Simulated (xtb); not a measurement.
# Si2H6Te (SMILES [SiH3][SiH2][TeH]) at GFN2-xTB

Aim: a geometry optimisation of Si2H6Te. 

The calculation is run with xtb 6.7.1.

6 further runs of the same task are left out: 6 set aside as unsound or not needed.

## 1. The system as given

The species is Si2H6Te (9 atoms), meant as a singlet with charge 0. SMILES: `[SiH3][SiH2][TeH]`. All atoms were displaced at random from a relaxed shape. The run starts from this shape.

Bond lengths: Si1–Si2 2.200 Å, Si2–Te3 2.733 Å, Si1–H4 1.559 Å, Si1–H5 1.411 Å, Si1–H6 1.569 Å, Si2–H7 1.536 Å, Si2–H8 1.426 Å, Te3–H9 1.567 Å. Some angles: Si1–Si2–Te3 104.4°, Si1–Si2–H7 118.6°, Si1–Si2–H8 119.6°, Te3–Si2–H7 106.3°, Te3–Si2–H8 104.1°, Si2–Si1–H4 106.4°, Si2–Si1–H5 116.8°, Si2–Si1–H6 118.1°, Si2–Te3–H9 86.9°, H7–Si2–H8 102.4°.

## 2. A geometry optimisation at GFN2-xTB

Contents of xtb.inp:

```
$chrg 0
$spin 0
$end
```

Contents of coord:

```
$coord
     -1.202130376919      1.890538706859     -1.727190780647  si
      0.277487384140     -1.514483208059      0.142617630626  si
      2.835666330830      0.284573857107      4.252601876335  te
     -2.720714290669      0.959489542517     -4.073758195901  h
      0.588215050812      3.532521736547     -2.826236597468  h
     -3.238177995375      3.499054686880     -0.291017823192  h
     -1.610481295190     -3.475168548664      1.151995942833  h
      2.084008867499     -3.054553307845     -1.130717626670  h
      3.415320922297     -2.539338377227      4.926723876773  h
$end
```

Command:

```bash
$ xtb coord -o vtight -I xtb.inp > run.log
```

Output:

```text
* xtb version 6.7.1
[...]
          :  # basis functions                  36          :
[...]
          :  # electrons                        20          :
[...]
          :  Hamiltonian                  GFN2-xTB          :
[...]
          :  net charge                          0          :
          :  unpaired electrons                  0          :
[...]
   *** convergence criteria satisfied after 15 iterations ***
[...]
   *** GEOMETRY OPTIMIZATION CONVERGED AFTER 12 ITERATIONS ***
[...]
   *** convergence criteria satisfied after 3 iterations ***
[...]
         ::                     SUMMARY                     ::
         :::::::::::::::::::::::::::::::::::::::::::::::::::::
         :: total energy              -9.597327712442 Eh    ::
         :: gradient norm              0.000160119512 Eh/a0 ::
         :: HOMO-LUMO gap              3.758743886818 eV    ::
         ::.................................................::
         :: SCC energy                -9.661763720895 Eh    ::
         :: -> isotropic ES            0.014525962020 Eh    ::
         :: -> anisotropic ES          0.000881282260 Eh    ::
         :: -> anisotropic XC          0.002615218831 Eh    ::
         :: -> dispersion             -0.006983283183 Eh    ::
         :: repulsion energy           0.064436008452 Eh    ::
         :: add. restraining           0.000000000000 Eh    ::
         :: total charge              -0.000000000000 e     ::
         :::::::::::::::::::::::::::::::::::::::::::::::::::::
[...]
        10        2.0000           -0.3453522              -9.3975 (HOMO)
        11                         -0.2072209              -5.6388 (LUMO)
[...]
     #   Z          covCN         q      C6AA      α(0)
     1  14 si       3.702     0.360   100.676    19.216
     2  14 si       3.703     0.324   101.603    19.304
     3  52 te       1.874    -0.047   425.259    38.115
     4   1 h        0.919    -0.135     6.953     4.124
     5   1 h        0.918    -0.128     6.641     4.030
     6   1 h        0.918    -0.128     6.651     4.034
     7   1 h        0.917    -0.117     6.197     3.894
     8   1 h        0.917    -0.117     6.204     3.896
     9   1 h        0.951    -0.013     3.281     2.831
[...]
     #   Z sym  total        # sym  WBO       # sym  WBO       # sym  WBO
 ---------------------------------------------------------------------------
     1  14 si   3.662 --     4 h    0.904     6 h    0.902     5 h    0.902
                             2 si   0.863
     2  14 si   3.752 --     3 te   1.016     8 h    0.891     7 h    0.891
                             1 si   0.863
     3  52 te   2.077 --     2 si   1.016     9 h    0.978
     4   1 h    0.982 --     1 si   0.904
     5   1 h    0.984 --     1 si   0.902
     6   1 h    0.984 --     1 si   0.902
     7   1 h    0.986 --     2 si   0.891
     8   1 h    0.986 --     2 si   0.891
     9   1 h    0.999 --     3 te   0.978
 ---------------------------------------------------------------------------
[...]
molecular dipole:
                 x           y           z       tot (Debye)
 q only:        0.088      -0.059       0.127
   full:       -0.268      -0.006      -0.412       1.250
molecular quadrupole (traceless):
[...]
          | TOTAL ENERGY               -9.597327712442 Eh   |
          | GRADIENT NORM               0.000160119512 Eh/α |
          | HOMO-LUMO GAP               3.758743886818 eV   |
           -------------------------------------------------
[...]
```

Standard error:

```text
normal termination of xtb
```

Wall time 0.21 s (1 thread of Intel Xeon at 2.70GHz, shared host).

Steps, from the record of the run:

```tsv
step	energy from the first frame kept (eV)
0	0.0000
1	-0.2958
2	-0.4598
3	-0.5943
4	-0.6346
5	-0.6373
6	-0.6418
7	-0.6418
8	-0.6422
9	-0.6422
10	-0.6422
11	-0.6422
```

After the run. Bond lengths: Si1–Si2 2.301 Å, Si2–Te3 2.494 Å, Si1–H4 1.461 Å, Si1–H5 1.464 Å, Si1–H6 1.464 Å, Si2–H7 1.467 Å, Si2–H8 1.467 Å, Te3–H9 1.647 Å. Some angles: Si1–Si2–Te3 110.3°, Si1–Si2–H7 112.5°, Si1–Si2–H8 112.5°, Te3–Si2–H7 108.8°, Te3–Si2–H8 108.7°, Si2–Si1–H4 111.2°, Si2–Si1–H5 111.7°, Si2–Si1–H6 111.7°, Si2–Te3–H9 91.4°, H7–Si2–H8 103.8°.

## 3. Summary of results

Level: GFN2-xTB.

| quantity | value |
| --- | --- |
| total energy at the end | -9.59733 Eh |
| dipole moment | 1.25 D |
| HOMO energy | -9.40 eV |
| LUMO energy | -5.64 eV |
| HOMO–LUMO gap | 3.76 eV |
| dispersion energy | -18.33 kJ/mol |
| mean polarisability (D4 model) | 99.4 bohr³ |

What this shows: At the final geometry: Bond lengths: Si1–Si2 2.301 Å, Si2–Te3 2.494 Å, Si1–H4 1.461 Å, Si1–H5 1.464 Å, Si1–H6 1.464 Å, Si2–H7 1.467 Å, Si2–H8 1.467 Å, Te3–H9 1.647 Å. Some angles: Si1–Si2–Te3 110.3°, Si1–Si2–H7 112.5°, Si1–Si2–H8 112.5°, Te3–Si2–H7 108.8°, Te3–Si2–H8 108.7°, Si2–Si1–H4 111.2°, Si2–Si1–H5 111.7°, Si2–Si1–H6 111.7°, Si2–Te3–H9 91.4°, H7–Si2–H8 103.8°. The optimisation took 12 steps and changed the energy by -0.642 eV.
